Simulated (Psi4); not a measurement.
**CaI (SMILES [Ca][I]): UCAM-B3LYP/def2-TZVPPD (core potential, sweep point 5)**

Aim: the vertical electron affinity of CaI at UCAM-B3LYP/def2-TZVPPD (core potential, sweep point 5), from 2 runs. The job is set up through a Python script.

The results are computed with Psi4 1.11.

### 1 Starting point

The species is CaI (2 atoms), meant as a doublet with charge 0. SMILES: `[Ca][I]`. The shape comes from GFN2-xTB, which is rough for such elements, and wasn't checked as a minimum.

Bond lengths: Ca1–I2 2.927 Å.

### 2 A single-point energy at UCAM-B3LYP/def2-TZVPPD (core potential, sweep point 5)

job.py reads:

```python
import psi4

psi4.set_memory('1600 MB')
psi4.set_num_threads(1)
psi4.core.set_output_file('psi4.out', False)

mol = psi4.geometry("""
0 2
Ca     0.00000000     0.00000000     0.00000000
I      0.00000000     0.00000000     5.53160631
units bohr
symmetry c1
""")

options = {'reference': 'uks', 'puream': True, 'scf_type': 'pk', 'dft_radial_points': 99, 'dft_spherical_points': 590, 'maxiter': 150}
psi4.set_options(options)

result = psi4.energy('cam-b3lyp/def2-TZVPPD')
print(f'total energy {result:.8f} hartree = {result * 27.211386:.5f} eV')
for k, v in sorted(psi4.core.scalar_variables().items()):
    print(f'{k:45s} {v:18.10f}')
```

Run with:

```console
$ python job.py
```

psi4.out:

```text
[...]
    !!!  WARNING: ECP capability is in beta. Please check occupations closely.  !!!
[...]
  Running in c1 symmetry.
[...]
  Nuclear repulsion =   90.389657538733985
[...]
  Multiplicity = 2
[...]
  Nalpha       = 23
  Nbeta        = 22
[...]
    Number of basis functions: 95
[...]
   @UKS iter   1:  -974.59533148145056   -1.86997e+00   1.19148e-02 DIIS/ADIIS
[...]
   @UKS iter  13:  -975.38310149857261   -1.72026e-08   2.64458e-07 DIIS
[...]
   @S^2 Observed:                7.504193160E-01
[...]
    Orbital Energies [Eh]
    ---------------------
    Alpha Occupied:
       1A   -145.499289     2A    -15.543840     3A    -12.677292
       4A    -12.677291     5A    -12.675815     6A     -6.861564
       7A     -4.881227     8A     -4.879509     9A     -4.879509
      10A     -1.929610    11A     -1.928001    12A     -1.928001
      13A     -1.927574    14A     -1.926389    15A     -1.926387
      16A     -1.195652    17A     -1.195651    18A     -1.192234
      19A     -0.715545    20A     -0.323605    21A     -0.293113
      22A     -0.293113    23A     -0.204590
    Alpha Virtual:
      24A     -0.023959    25A     -0.023957    26A     -0.012722
[...]
  @UKS Final Energy:  -975.38310149857261
   => Energetics <=
    Nuclear Repulsion Energy =             90.3896575387339851
    One-Electron Energy =               -1626.5893085878510647
    Two-Electron Energy =                 604.8706378501584595
    DFT Exchange-Correlation Energy =     -44.0540882996138947
    Empirical Dispersion Energy =           0.0000000000000000
    VV10 Nonlocal Energy =                  0.0000000000000000
    Total Energy =                       -975.3831014985726142
[...]
 Multipole Moments:
 ------------------------------------------------------------------------------------
     Multipole            Electronic (a.u.)      Nuclear  (a.u.)        Total (a.u.)
 ------------------------------------------------------------------------------------
 L = 1.  Multiply by 2.5417464519 to convert [e a0] to [Debye]
 Dipole X            :          0.0000354            0.0000000            0.0000354
 Dipole Y            :          0.0001708            0.0000000            0.0001708
 Dipole Z            :         48.9857544          -51.0183281           -2.0325737
 Magnitude           :                                                    2.0325737
[...]
```

On the terminal:

```text
total energy -975.38310150 hartree = -26541.52607 eV
CURRENT ENERGY                                   -975.3831014986
CURRENT REFERENCE ENERGY                         -975.3831014986
DD SOLVATION ENERGY                                 0.0000000000
DFT FUNCTIONAL TOTAL ENERGY                      -975.3831014986
DFT TOTAL ENERGY                                 -975.3831014986
DFT VV10 ENERGY                                     0.0000000000
DFT XC ENERGY                                     -44.0540882996
GRID ELECTRONS ALPHA                               22.9999997744
GRID ELECTRONS BETA                                21.9999997740
GRID ELECTRONS TOTAL                               44.9999995485
NUCLEAR REPULSION ENERGY                           90.3896575387
ONE-ELECTRON ENERGY                             -1626.5893085879
PCM POLARIZATION ENERGY                             0.0000000000
PE ENERGY                                           0.0000000000
SCF ITERATION ENERGY                             -975.3831014986
SCF ITERATIONS                                     13.0000000000
SCF TOTAL ENERGY                                 -975.3831014986
TWO-ELECTRON ENERGY                               604.8706378502
XC GRID RADIAL POINTS                              99.0000000000
XC GRID SPHERICAL POINTS                          590.0000000000
XC GRID TOTAL POINTS                           111043.0000000000
```

It took 13 s on 1 thread of Intel Xeon 6975P-C (Granite Rapids), shared host; peak memory 0.7 GiB.

### 3 The singlet anion

cai.py reads:

```python
import psi4

psi4.set_memory('1600 MB')
psi4.set_num_threads(1)
psi4.set_output_file('cai.out', False)

mol = psi4.geometry("""
-1 1
Ca     0.00000000     0.00000000     0.00000000
I      0.00000000     0.00000000     5.53160631
units au
symmetry c1
""")

psi4.set_options(dict(basis='def2-TZVPPD', reference='rks', puream=True, scf_type='pk', dft_radial_points=99, dft_spherical_points=590))

E, wfn = psi4.energy("cam-b3lyp", return_wfn=True)
print(f'cam-b3lyp energy: {E:.10f} Eh')
```

Run with:

```console
$ python cai.py
```

cai.out:

```text
[...]
    !!!  WARNING: ECP capability is in beta. Please check occupations closely.  !!!
[...]
  Running in c1 symmetry.
[...]
  Nuclear repulsion =   90.389657538733985
[...]
  Multiplicity = 1
[...]
  Nalpha       = 23
  Nbeta        = 23
[...]
    Number of basis functions: 95
[...]
   @RKS iter   1:  -974.40439557334230   -1.67904e+00   1.29366e-02 DIIS/ADIIS
[...]
   @RKS iter  11:  -975.43034186562534   -2.38767e-07   8.36871e-07 DIIS
[...]
    Orbital Energies [Eh]
    ---------------------
    Doubly Occupied:
       1A   -145.304877     2A    -15.350426     3A    -12.484068
       4A    -12.484068     5A    -12.481955     6A     -6.722273
       7A     -4.741128     8A     -4.740668     9A     -4.740668
      10A     -1.788951    11A     -1.788465    12A     -1.788465
      13A     -1.787883    14A     -1.787881    15A     -1.735128
      16A     -1.002523    17A     -1.002523    18A     -1.000222
      19A     -0.577391    20A     -0.181372    21A     -0.158033
      22A     -0.158033    23A     -0.024958
[...]
  @RKS Final Energy:  -975.43034186562534
   => Energetics <=
    Nuclear Repulsion Energy =             90.3896575387339851
    One-Electron Energy =               -1633.8434734567063060
    Two-Electron Energy =                 612.1495322731846045
    DFT Exchange-Correlation Energy =     -44.1260582208374927
    Empirical Dispersion Energy =           0.0000000000000000
    VV10 Nonlocal Energy =                  0.0000000000000000
    Total Energy =                       -975.4303418656253371
[...]
 Multipole Moments:
 ------------------------------------------------------------------------------------
     Multipole            Electronic (a.u.)      Nuclear  (a.u.)        Total (a.u.)
 ------------------------------------------------------------------------------------
 L = 1.  Multiply by 2.5417464519 to convert [e a0] to [Debye]
 Dipole X            :         -0.0000275            0.0000000           -0.0000275
 Dipole Y            :          0.0000818            0.0000000            0.0000818
 Dipole Z            :         53.6665900          -51.0183281            2.6482619
 Magnitude           :                                                    2.6482619
[...]
```

The script printed:

```text
cam-b3lyp energy: -975.4303418656 Eh
```

Wall time 7.2 s (1 thread of Intel Xeon 6975P-C (Granite Rapids), shared host); peak memory 0.69 GiB.

### 4 What came out

Level: UCAM-B3LYP/def2-TZVPPD (core potential, sweep point 5).

```
                                                            quantity          value
                                           doublet CaI: total energy  -975.38310 Eh
                                          doublet CaI: dipole moment         5.17 D
                     doublet CaI: HOMO energy (highest over α and β)       -5.57 eV
                      doublet CaI: LUMO energy (lowest over α and β)       -1.98 eV
                                                   doublet CaI: ⟨S²⟩          0.750
                                         singlet anion: total energy  -975.43034 Eh
                                          singlet anion: HOMO energy       -0.68 eV
                                          singlet anion: LUMO energy        3.21 eV
singlet anion: HOMO–LUMO gap (to an unbound level, set by the basis)        3.89 eV
                   vertical electron affinity (to the singlet anion)       1.285 eV
```

In words: At fixed nuclei the extra electron is bound by 1.29 eV (30 kcal/mol).
